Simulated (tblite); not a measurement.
# C3H7BSi (SMILES B[SiH2]C=C=C) at GFN2-xTB

What is the vertical electron affinity of C3H7BSi at GFN2-xTB? 

The results are computed with tblite 0.8.0.

5 further runs of the same task are left out: 1 for a known fault of the program, 1 that didn't finish, 3 set aside as unsound or not needed.

## 1. The system as given

The species is C3H7BSi (12 atoms), meant as a singlet with charge 0. SMILES: `B[SiH2]C=C=C`. The shape is that of a GFN2-xTB optimisation. This is one conformer, not always the lowest.

Bond lengths: B1–Si2 1.953 Å, Si2–C3 1.907 Å, C3–C4 1.293 Å, C4–C5 1.297 Å, B1–H6 1.171 Å, B1–H7 1.171 Å, Si2–H8 1.474 Å, Si2–H9 1.478 Å, C3–H10 1.081 Å, C5–H11 1.078 Å, C5–H12 1.079 Å. Some angles: B1–Si2–C3 105.9°, Si2–C3–C4 123.5°, C3–C4–C5 176.5°, B1–Si2–H8 117.2°, B1–Si2–H9 117.4°, C3–Si2–H8 106.6°, C3–Si2–H9 104.0°, Si2–B1–H6 122.0°, Si2–B1–H7 121.3°, Si2–C3–H10 116.7°.

## 2. Energy and one-electron properties at GFN2-xTB

Contents of script.py:

```python
import json
import numpy as np
from tblite.interface import Calculator
from tblite.interface import symbols_to_numbers

geometry = """
B     -1.338480     1.754630     0.823890
Si    -0.330890     0.183250     1.398290
C      1.030640    -0.073060     0.087310
C      0.869050    -0.785820    -0.979140
C      0.636130    -1.520500    -2.021790
H     -1.020440     2.839890     1.127180
H     -2.255690     1.659530     0.102570
H     -1.066980    -1.090410     1.496490
H      0.412720     0.280580     2.671410
H      1.972450     0.429750     0.259820
H      0.848560    -2.577140    -2.031870
H      0.242930    -1.100710    -2.934180
"""
lines = [l.split() for l in geometry.strip().splitlines()]
symbols = [l[0] for l in lines]
numbers = np.array(symbols_to_numbers(symbols))
positions = np.array([l[1:4] for l in lines], float) / 0.529177210903

tb = Calculator("GFN2-xTB", numbers, positions, charge=0, uhf=0)
tb.add("bond-orders")
tb.add("molecular-multipoles")
wfn = tb.singlepoint()

thr = 0.1
print(f"Total energy: {wfn.get('energy') * 27.211386:.8f} eV")
eps = np.atleast_2d(wfn.get("orbital-energies")) * 27.211386
occ = np.atleast_2d(wfn.get("orbital-occupations"))
filled = occ.sum(axis=0) if eps.shape[0] == 1 else occ[0]
homo = np.nonzero(filled > 0.5)[0].max()
print("  MO   occupation   energy/eV")
for i in range(max(0, homo - 4), min(eps.shape[1], homo + 5)):
    print(f"{i + 1:4d} {filled[i]:10.4f} {eps[0, i]:12.4f}")
mu = wfn.get("dipole") * 2.541746
print(f"|mu|: {np.linalg.norm(mu):.4f} D, components " + " ".join(f"{c:.4f}" for c in mu))
q = wfn.get("charges")
print("atom     charge    atomic energy/Eh")
for i, (s, e) in enumerate(zip(symbols, wfn.get("energies"))):
    print(f"{s:<2}{i + 1:<3} {q[i]:9.4f} {e:14.6f}")
bo = wfn.get("bond-orders")
bo = bo[..., 0] if bo.ndim == 3 else bo
print("Wiberg-Mayer bond orders above {}:".format(thr))
for i in range(len(symbols)):
    for k in range(i):
        if bo[i, k] > thr:
            print(f"  {symbols[k]}{k + 1}-{symbols[i]}{i + 1}  {bo[i, k]:.3f}")
print("traceless quadrupole (xx xy yy xz yz zz, e bohr^2):", np.round(wfn.get("quadrupole"), 4))
out = {k: np.asarray(wfn.get(k)).tolist() for k in ("energy", "gradient", "charges", "dipole", "orbital-energies", "orbital-occupations", "bond-orders", "energies", "quadrupole")}
out.update(symbols=symbols, positions=(positions * 0.529177210903).tolist())
json.dump(out, open("results.json", "w"))
```

Started as:

```
$ python script.py
```

The program printed:

```text
------------------------------------------------------------
  cycle        total energy    energy error   density error
------------------------------------------------------------
      1     -12.72975110499  -1.2968131E+01   3.4042228E-01
      2     -12.82882710470  -9.9076000E-02   1.8402284E-01
      3     -12.82939173076  -5.6462605E-04   9.8060037E-02
      4     -12.83669363880  -7.3019080E-03   3.1577791E-02
      5     -12.84125773564  -4.5640968E-03   1.2982188E-02
      6     -12.84171381992  -4.5608427E-04   5.9053511E-03
      7     -12.84179075019  -7.6930269E-05   3.6643133E-03
      8     -12.84180552896  -1.4778771E-05   1.2991757E-03
      9     -12.84181093722  -5.4082578E-06   7.5041021E-04
     10     -12.84181172539  -7.8817835E-07   4.6915881E-04
     11     -12.84181205246  -3.2706293E-07   1.3117788E-04
     12     -12.84181214215  -8.9697782E-08   1.2835283E-04
     13     -12.84181221219  -7.0034668E-08   4.4496603E-05
     14     -12.84181221827  -6.0762080E-09   4.5342773E-06
------------------------------------------------------------

 total:                                   0.004 sec
Total energy: -349.44350921 eV
  MO   occupation   energy/eV
   9     2.0000     -11.7107
  10     2.0000     -11.1842
  11     2.0000     -10.8475
  12     2.0000     -10.2609
  13     2.0000      -9.9281
  14     0.0000      -7.7481
  15     0.0000      -5.3941
  16     0.0000      -4.9402
  17     0.0000      -4.3021
|mu|: 1.0665 D, components -0.5152 0.8996 -0.2501
atom     charge    atomic energy/Eh
B 1      0.1744      -1.194144
Si2      0.3962      -1.706869
C 3     -0.1567      -2.140943
C 4     -0.0129      -2.112532
C 5     -0.1143      -2.154853
H 6     -0.0939      -0.516529
H 7     -0.0945      -0.516812
H 8     -0.1150      -0.510075
H 9     -0.1162      -0.509566
H 10     0.0396      -0.495368
H 11     0.0483      -0.491539
H 12     0.0451      -0.492582
Wiberg-Mayer bond orders above 0.1:
  B1-Si2  0.911
  Si2-C3  0.839
  C3-C4  1.972
  C4-C5  1.931
  B1-H6  0.993
  B1-H7  0.992
  Si2-H8  0.891
  Si2-H9  0.889
  C3-H10  0.942
  C5-H11  0.945
  C5-H12  0.945
traceless quadrupole (xx xy yy xz yz zz, e bohr^2): [ 0.2175  1.0936 -0.4882 -0.7502  5.4173  0.2707]
```

Wall time 0.12 s (1 thread of Arm Neoverse V2, shared host).

Atomic charges (e):

```csv
atom,Mulliken
B1,+0.174
Si2,+0.396
C3,-0.157
C4,-0.013
C5,-0.114
H6,-0.094
H7,-0.095
H8,-0.115
H9,-0.116
H10,+0.040
H11,+0.048
H12,+0.045
```

## 3. The doublet anion: a single-point energy at GFN2-xTB

Contents of script.py:

```python
"""GFN2-xTB single point with ASE"""
import json
import numpy as np
from ase.io.zmatrix import parse_zmatrix
from tblite.ase import TBLite
from ase.units import kJ, mol as mol_
from ase.units import Debye

mol = parse_zmatrix("""
B
Si 1 1.953051
C 2 1.907388 1 105.9166
C 3 1.292847 2 123.49213 1 -88.93955
C 4 1.296582 2 142.40236 3 179.52807
H 1 1.170864 2 121.96736 3 -87.43603
H 1 1.170735 6 116.59585 2 -176.3675
H 2 1.474341 3 106.62338 4 36.59324
H 2 1.477587 8 104.52348 3 -109.75768
H 3 1.081473 4 119.78511 2 -178.8293
H 5 1.077829 4 121.84368 10 89.35957
H 5 1.078557 11 116.45553 4 178.46879
""")
start = mol.get_positions()

mol.calc = TBLite(method="GFN2-xTB", charge=-1, multiplicity=2, verbosity=0)
print(f"Energy: {mol.get_potential_energy() / (kJ / mol_):.6f} kJ/mol")
print(f"Dipole: {np.linalg.norm(mol.get_dipole_moment()) / Debye:.4f} D")
print("Charges:", np.round(mol.get_charges(), 4))
json.dump(dict(energy=mol.get_potential_energy(), forces=mol.get_forces().tolist(), dipole=mol.get_dipole_moment().tolist(), charges=mol.get_charges().tolist(),
               symbols=mol.get_chemical_symbols(), start=start.tolist(), final=mol.positions.tolist()), open("results.json", "w"))
```

Started as:

```
$ python script.py
```

The program printed:

```text
Energy: -34122.534586 kJ/mol
Dipole: 8.0444 D
Charges: [ 0.0412  0.3055 -0.1656 -0.0723 -0.1393 -0.214  -0.2133 -0.2198 -0.2272
 -0.0326 -0.0316 -0.0311]
```

Run time: 0.49 s. Hardware: 1 thread of Arm Neoverse V2, shared host.

## 4. Results

At GFN2-xTB:

| quantity | value |
| --- | --- |
| singlet C3H7BSi: total energy | -12.84181 Eh |
| singlet C3H7BSi: dipole moment | 1.07 D |
| singlet C3H7BSi: HOMO energy | -9.93 eV |
| singlet C3H7BSi: LUMO energy | -7.75 eV |
| singlet C3H7BSi: HOMO–LUMO gap | 2.18 eV |
| singlet C3H7BSi: largest force on an atom | 0.021 eV/Å |
| doublet anion: total energy | -12.99659 Eh |
| doublet anion: largest force on an atom | 2.307 eV/Å |
| vertical electron affinity (to the doublet anion) | 4.212 eV |

**Reading.** At fixed nuclei the extra electron is bound by 4.21 eV (97 kcal/mol). A minimal valence basis can't be trusted even for the sign of an electron affinity. xTB total energies overstate such differences by several eV unless an empirical shift is taken off; none is applied here. Mulliken charges (singlet C3H7BSi) run from -0.16 on C3 to +0.40 on Si2. Mulliken charges (doublet anion) run from -0.23 on H9 to +0.31 on Si2.
